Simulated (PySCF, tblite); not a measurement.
**C₄H₁₀AsN: geometry, infrared bands and NMR shifts**

Wanted: the infrared bands and NMR shifts of C₄H₁₀AsN (`C=NCCC[AsH2]`), by calculation.

The runs use tblite 0.8.0 and PySCF 2.14.0, with density-fitted response routines of our own; the level of theory stands in each step. All values are computed, except where a source is named. Atoms are numbered from 0 throughout.

## (1) Starting geometry

16 atoms, charge 0, multiplicity 1; geometry from: force field or distance geometry start.

Bonds of the start (Å): C0–N1 1.30, N1–C2 1.44, C2–C3 1.52, C3–C4 1.53, C4–As5 1.98, C0–H6 1.09, C0–H7 1.09, C2–H8 1.11, C2–H9 1.09, C3–H10 1.10, C3–H11 1.12, C4–H12 1.12, C4–H13 1.10, As5–H14 1.57, As5–H15 1.55.

## (2) Geometry optimisation with GFN2-xTB

What the job is given:

```
{"job": {"kind": "relax", "xc": "GFN2-xTB", "basis": "xTB"}, "charge": 0, "multiplicity": 1}
C      1.861800     1.094700     1.496300
N      1.269500     1.351200     0.370400
C      1.279300     0.310900    -0.627500
C     -0.143800    -0.120000    -0.940100
C     -0.843500    -0.687600     0.301000
As    -2.655300    -1.194700    -0.325600
H      1.847700     1.885500     2.240100
H      2.337800     0.125400     1.676800
H      1.669300     0.789800    -1.550200
H      1.926500    -0.529200    -0.373400
H     -0.714700     0.767200    -1.245900
H     -0.136600    -0.942600    -1.694100
H     -0.355500    -1.658200     0.591700
H     -0.855800     0.021500     1.144500
H     -3.694800    -0.409800     0.545600
H     -2.799500    -0.795000    -1.818700
```

On the command line:

```bash
$ OMP_NUM_THREADS=1 python probes_run.py task.json out
```

The driver reads the jobs from task.json and runs them one after another.

Output:

```text
step      E/eV     max force
  0    -513.46909    2.960
  1    -513.67388    3.081
  2    -513.88486    1.405
  3    -514.11084    1.093
  4    -514.17795    1.011
  5    -514.25888    0.744
  6    -514.30468    0.558
  7    -514.32752    0.427
  8    -514.34007    0.339
  9    -514.34920    0.195
 10    -514.35410    0.163
 11    -514.35779    0.152
 12    -514.36090    0.210
 13    -514.36459    0.207
 14    -514.36803    0.142
 15    -514.37049    0.100
 16    -514.37191    0.081
 17    -514.37293    0.100
 18    -514.37387    0.083
 19    -514.37467    0.079
 20    -514.37539    0.064
 21    -514.37609    0.068
 22    -514.37674    0.060
 23    -514.37728    0.060
 24    -514.37768    0.056
 25    -514.37805    0.060
 26    -514.37850    0.056
 27    -514.37909    0.071
 28    -514.37981    0.072
 29    -514.38058    0.077
 30    -514.38129    0.064
 31    -514.38183    0.045
 32    -514.38216    0.039
 33    -514.38238    0.043
 34    -514.38258    0.046
 35    -514.38288    0.054
 36    -514.38339    0.082
 37    -514.38418    0.097
 38    -514.38515    0.080
 39    -514.38619    0.077
 40    -514.38734    0.088
 41    -514.38891    0.116
 42    -514.39174    0.165
 43    -514.39614    0.189
 44    -514.40133    0.239
 45    -514.39758    0.427
 46    -514.41100    0.189
 47    -514.41512    0.149
 48    -514.42297    0.353
 49    -514.43097    0.172
 50    -514.43468    0.171
 51    -514.44048    0.219
 52    -514.44331    0.107
 53    -514.44458    0.098
 54    -514.44698    0.085
 55    -514.44777    0.073
 56    -514.44877    0.064
 57    -514.44984    0.073
 58    -514.45077    0.068
 59    -514.45180    0.075
 60    -514.45253    0.053
 61    -514.45294    0.047
 62    -514.45318    0.038
 63    -514.45343    0.038
 64    -514.45377    0.042
 65    -514.45417    0.047
 66    -514.45453    0.043
 67    -514.45481    0.038
 68    -514.45509    0.040
 69    -514.45541    0.043
 70    -514.45571    0.037
 71    -514.45593    0.037
 72    -514.45612    0.045
 73    -514.45637    0.056
 74    -514.45671    0.056
 75    -514.45710    0.054
 76    -514.45748    0.060
 77    -514.45788    0.054
 78    -514.45836    0.057
 79    -514.45891    0.073
 80    -514.45939    0.061
 81    -514.45973    0.050
 82    -514.46003    0.046
 83    -514.46037    0.049
 84    -514.46075    0.055
 85    -514.46114    0.049
 86    -514.46153    0.044
 87    -514.46194    0.046
 88    -514.46235    0.046
 89    -514.46260    0.055
 90    -514.46291    0.041
 91    -514.46311    0.043
 92    -514.46348    0.046
 93    -514.46378    0.061
 94    -514.46416    0.048
 95    -514.46437    0.036
 96    -514.46449    0.029
 97    -514.46458    0.026
 98    -514.46468    0.028
 99    -514.46476    0.019
100    -514.46480    0.016
101    -514.46484    0.017
102    -514.46490    0.021
103    -514.46496    0.018
104    -514.46502    0.018
105    -514.46508    0.018
106    -514.46514    0.024
107    -514.46522    0.024
108    -514.46532    0.026
109    -514.46548    0.033
110    -514.46574    0.045
111    -514.46613    0.049
112    -514.46664    0.065
113    -514.46716    0.063
114    -514.46751    0.038
115    -514.46769    0.034
116    -514.46777    0.026
117    -514.46788    0.023
118    -514.46795    0.018
119    -514.46802    0.013
120    -514.46805    0.013
121    -514.46809    0.009
```

The steps of the relaxation: (not every step is listed)

| step | energy from step 0 (eV) | largest force (eV/Å) |
| --- | --- | --- |
| 0 | 0.0000 | 2.9604 |
| 1 | -0.2048 | 3.0808 |
| 2 | -0.4158 | 1.4047 |
| 3 | -0.6418 | 1.0934 |
| 4 | -0.7089 | 1.0113 |
| 5 | -0.7898 | 0.7444 |
| 6 | -0.8356 | 0.5583 |
| 7 | -0.8584 | 0.4270 |
| 8 | -0.8710 | 0.3392 |
| 18 | -0.9048 | 0.0832 |
| 28 | -0.9107 | 0.0722 |
| 38 | -0.9161 | 0.0803 |
| 48 | -0.9539 | 0.3528 |
| 58 | -0.9817 | 0.0685 |
| 68 | -0.9860 | 0.0402 |
| 78 | -0.9893 | 0.0572 |
| 88 | -0.9933 | 0.0457 |
| 98 | -0.9956 | 0.0278 |
| 108 | -0.9962 | 0.0261 |
| 116 | -0.9987 | 0.0263 |
| 117 | -0.9988 | 0.0234 |
| 118 | -0.9989 | 0.0185 |
| 119 | -0.9989 | 0.0134 |
| 120 | -0.9990 | 0.0134 |
| 121 | -0.9990 | 0.0088 |

Distances of close pairs at the start and the end, largest changes first:

| bond | before (Å) | after (Å) | change (Å) |
| --- | --- | --- | --- |
| As5–H14 | 1.567 | 1.502 | -0.065 |
| C0–N1 | 1.298 | 1.249 | -0.048 |
| As5–H15 | 1.552 | 1.505 | -0.047 |
| C4–H12 | 1.125 | 1.096 | -0.029 |
| C3–H11 | 1.116 | 1.094 | -0.022 |
| C2–H8 | 1.110 | 1.095 | -0.016 |
| C2–C3 | 1.519 | 1.533 | +0.014 |
| C2–H9 | 1.091 | 1.104 | +0.013 |

The final coordinates are the input of the step that follows.

## (3) Vibrational analysis with GFN2-xTB

What the job is given:

```
{"job": {"kind": "ir", "xc": "GFN2-xTB", "basis": "xTB"}, "charge": 0, "multiplicity": 1}
C      1.905776     1.070512     1.488751
N      1.284131     1.323958     0.434999
C      1.194078     0.350409    -0.609405
C     -0.278158     0.011647    -0.869938
C     -0.896133    -0.767096     0.281094
As    -2.811708    -1.198497     0.028200
H      1.942723     1.824860     2.260886
H      2.428918     0.126455     1.688766
H      1.614629     0.812253    -1.508466
H      1.760920    -0.569103    -0.381605
H     -0.821995     0.948335    -1.016086
H     -0.345971    -0.573475    -1.791438
H     -0.354968    -1.707809     0.431536
H     -0.802171    -0.194536     1.209328
H     -3.179530     0.176777    -0.449936
H     -2.648139    -1.625745    -1.405646
```

Output:

```text
mode    cm-1     km/mol
  1      53.6      1.01
  2      71.8      3.60
  3     111.1     10.40
  4     167.9      0.63
  5     195.1      0.21
  6     255.6     11.37
  7     374.4      5.24
  8     462.2      2.07
  9     608.2     38.88
 10     630.8      0.27
 11     701.1      6.95
 12     763.3     40.85
 13     792.0     25.20
 14     908.3     26.56
 15     923.7      7.74
 16     985.8      9.53
 17    1011.1      6.64
 18    1016.0    145.44
 19    1058.7      4.09
 20    1089.2      5.70
 21    1110.5      3.66
 22    1181.0     18.15
 23    1214.1     24.74
 24    1237.5      1.30
 25    1264.7      1.57
 26    1323.4      6.67
 27    1331.3      0.40
 28    1422.6      4.00
 29    1458.0      1.74
 30    1460.9      2.61
 31    1463.8      0.01
 32    1759.4     24.32
 33    1909.3    789.36
 34    1933.0    629.25
 35    2821.3     56.67
 36    2851.7    132.30
 37    2911.1     53.16
 38    2935.0     32.28
 39    2941.2     25.32
 40    2949.1     72.24
 41    2966.8     36.37
 42    3074.5     31.44
```

Which atoms move in the most intense modes:

| cm⁻¹ | km/mol | atoms |
| --- | --- | --- |
| 763 | 40.9 | H15 45 %, H14 27 %, C4 18 % |
| 1016 | 145.4 | H14 48 %, H15 48 % |
| 1909 | 789.4 | H15 95 % |
| 1933 | 629.2 | H14 95 % |
| 2821 | 56.7 | H9 91 % |
| 2852 | 132.3 | H7 91 % |
| 2911 | 53.2 | H12 73 %, H13 18 % |
| 2949 | 72.2 | H11 76 % |

## (4) Nuclear shieldings: PBE0/pcSseg-1

The job, as its differences from that of step 3:

```diff
@@ -1,2 +1,2 @@
-{"job": {"kind": "ir", "xc": "GFN2-xTB", "basis": "xTB"}, "charge": 0, "multiplicity": 1}
+{"job": {"kind": "nmr", "xc": "PBE0", "basis": "pcSseg-1"}, "charge": 0, "multiplicity": 1}
 C      1.905776     1.070512     1.488751
```

Method: GIAO PBE0/pcSseg-1 NMR shielding, non-relativistic, gas phase.

Output:

```text
coarse grid: 57896 points
cycle   1  E = -2448.1905553120  dE = -3.322e-01  |g| = 7.471e-01  |ddm| = 3.520e+00
cycle   2  E = -2448.1582322533  dE =  3.232e-02  |g| = 6.971e-01  |ddm| = 8.497e-01
cycle   3  E = -2448.2232513092  dE = -6.502e-02  |g| = 2.471e-01  |ddm| = 6.694e-01
cycle   4  E = -2448.2364582601  dE = -1.321e-02  |g| = 6.569e-02  |ddm| = 1.979e-01
cycle   5  E = -2448.2371657580  dE = -7.075e-04  |g| = 1.533e-02  |ddm| = 5.190e-02
cycle   6  E = -2448.2372268439  dE = -6.109e-05  |g| = 3.273e-03  |ddm| = 1.680e-02
cycle   7  E = -2448.2372291229  dE = -2.279e-06  |g| = 8.084e-04  |ddm| = 3.624e-03
final grid: 122624 points
cycle   8  E = -2448.2372511648  dE = -4.878e-08  |g| = 9.488e-04  |ddm| = 2.861e-03
cycle   9  E = -2448.2372510657  dE =  9.907e-08  |g| = 1.225e-03  |ddm| = 2.014e-03
cycle  10  E = -2448.2372513514  dE = -2.856e-07  |g| = 2.060e-04  |ddm| = 1.002e-03
cycle  11  E = -2448.2372513608  dE = -9.429e-09  |g| = 3.371e-05  |ddm| = 1.810e-04
cycle  12  E = -2448.2372513610  dE = -2.301e-10  |g| = 6.066e-06  |ddm| = 3.322e-05
converged SCF energy = -2448.2372513610

GIAO shielding tensors (ppm)
atom      isotropic    diamagn.    paramagn.     s11        s22        s33       span
  0 C       31.137     254.567    -223.431    -69.176     47.421    115.165    184.341
  1 N     -148.309     328.049    -476.358   -534.077   -166.768    255.918    789.995
  2 C      117.088     248.104    -131.016     97.661    109.364    144.239     46.577
  3 C      145.066     248.831    -103.765    127.416    139.397    168.385     40.970
  4 C      168.066     249.456     -81.389    152.159    170.085    181.955     29.797
  5 As    1656.595    2873.796   -1217.201   1506.899   1523.887   1939.000    432.101
  6 H       24.427      29.232      -4.805     22.899     23.738     26.645      3.746
  7 H       24.016      30.900      -6.885     20.472     24.275     27.300      6.828
  8 H       27.225      29.840      -2.615     24.026     25.427     32.221      8.195
  9 H       28.888      32.414      -3.525     25.484     28.139     33.041      7.557
 10 H       29.428      32.344      -2.916     24.533     29.965     33.785      9.252
 11 H       29.812      32.520      -2.708     24.805     30.722     33.910      9.105
 12 H       31.028      31.802      -0.774     25.150     30.503     37.432     12.282
 13 H       30.525      32.211      -1.686     23.868     30.684     37.023     13.155
 14 H       28.837      28.937      -0.100     22.084     25.291     39.137     17.053
 15 H       28.819      28.943      -0.124     22.182     25.253     39.024     16.842
```

It took 36 s on 1 thread of Intel Xeon Platinum 8259CL at 2.50GHz, shared host; peak memory 0.84 GiB.

Shifts follow as δ = σ(reference) − σ, with reference shieldings (ppm) from runs at the same level and on the same kind of geometry: 1H TMS 31.72, 13C TMS 186.9, 15N NH3 267.7, 75As AsH3 1989. The references are single molecules in the gas phase, so shifts against H2O, NH3, PH3, H3PO4 or CFCl3 are not on the usual liquid scales and can be off by tens of ppm. Shifts against hydride references such as AlH4− lie on their own scale. Atoms listed in one row are averaged.

| atoms | environment | σ (ppm) | δ (ppm) |
| --- | --- | --- | --- |
| C0 | C=N carbon | 31.1 | 155.8 |
| C2 | sp3 CH2 bonded to N | 117.1 | 69.8 |
| C3 | sp3 CH2 | 145.1 | 41.9 |
| C4 | sp3 CH2 bonded to As | 168.1 | 18.9 |
| H7 | hydrogen on a C=N carbon | 24.02 | 7.70 |
| H6 | hydrogen on a C=N carbon | 24.43 | 7.29 |
| H8, H9 | hydrogen on an sp3 CH2 bonded to N | 28.06 | 3.66 |
| H14, H15 | hydrogen on an arsenic bonded to C | 28.83 | 2.89 |
| H10, H11 | hydrogen on an sp3 CH2 | 29.62 | 2.10 |
| H12, H13 | hydrogen on an sp3 CH2 bonded to As | 30.78 | 0.94 |
| N1 | imine nitrogen | -148.3 | 416.0 |
| As5 | arsenic bonded to C, 2 H | 1657 | 332 |

The run also stored atomic charges by several schemes (e):

| atoms | Mulliken | IAO | Hirshfeld | ESP fit |
| --- | --- | --- | --- | --- |
| C0 | 0.00 | -0.13 | 0.00 | 0.08 |
| N1 | -0.39 | -0.25 | -0.14 | -0.49 |
| C2 | -0.03 | -0.15 | -0.03 | 0.23 |
| C3 | -0.22 | -0.25 | -0.07 | -0.17 |
| C4 | -0.40 | -0.43 | -0.12 | 0.17 |
| As5 | 0.01 | 0.21 | 0.12 | -0.27 |

Mayer bond orders: C0–N1 1.96, N1–C2 0.98, C2–C3 1.03, C3–C4 1.00, C4–As5 1.02.

## (5) Summary of results

| quantity | value |
| --- | --- |
| strongest single infrared mode (GFN2-xTB) | 1909 cm⁻¹, 789 km/mol |
| zero-point energy (GFN2-xTB) | 79.6 kcal/mol |
| 13C shifts against TMS (PBE0/pcSseg-1) | 155.8, 69.8, 41.9, 18.9 ppm |
| 1H shifts against TMS (PBE0/pcSseg-1, means over atoms taken as alike) | 7.70, 7.29, 3.66, 2.89, 2.10, 0.94 ppm |
| 15N shifts against NH3 (PBE0/pcSseg-1) | 416.0 ppm |
| 75As shifts against AsH3 (PBE0/pcSseg-1) | 332 ppm |

**Reading.** Over 121 steps the energy fell by 0.999 eV; of the close pairs, As5–H14 changed most, 1.567 to 1.502 Å. All 42 modes are real, so the xTB geometry is a minimum. The strongest single mode, at 1909 cm⁻¹, moves mainly H15. Unscaled tight-binding wavenumbers are off by several per cent, some by more. Its intensities can rank the bands wrongly. At PBE0/pcSseg-1: The largest span, 790 ppm, is at N1, where the paramagnetic term is -476 ppm. Spin-orbit coupling is left out, which matters for shieldings and couplings at and beside the heavy atoms.
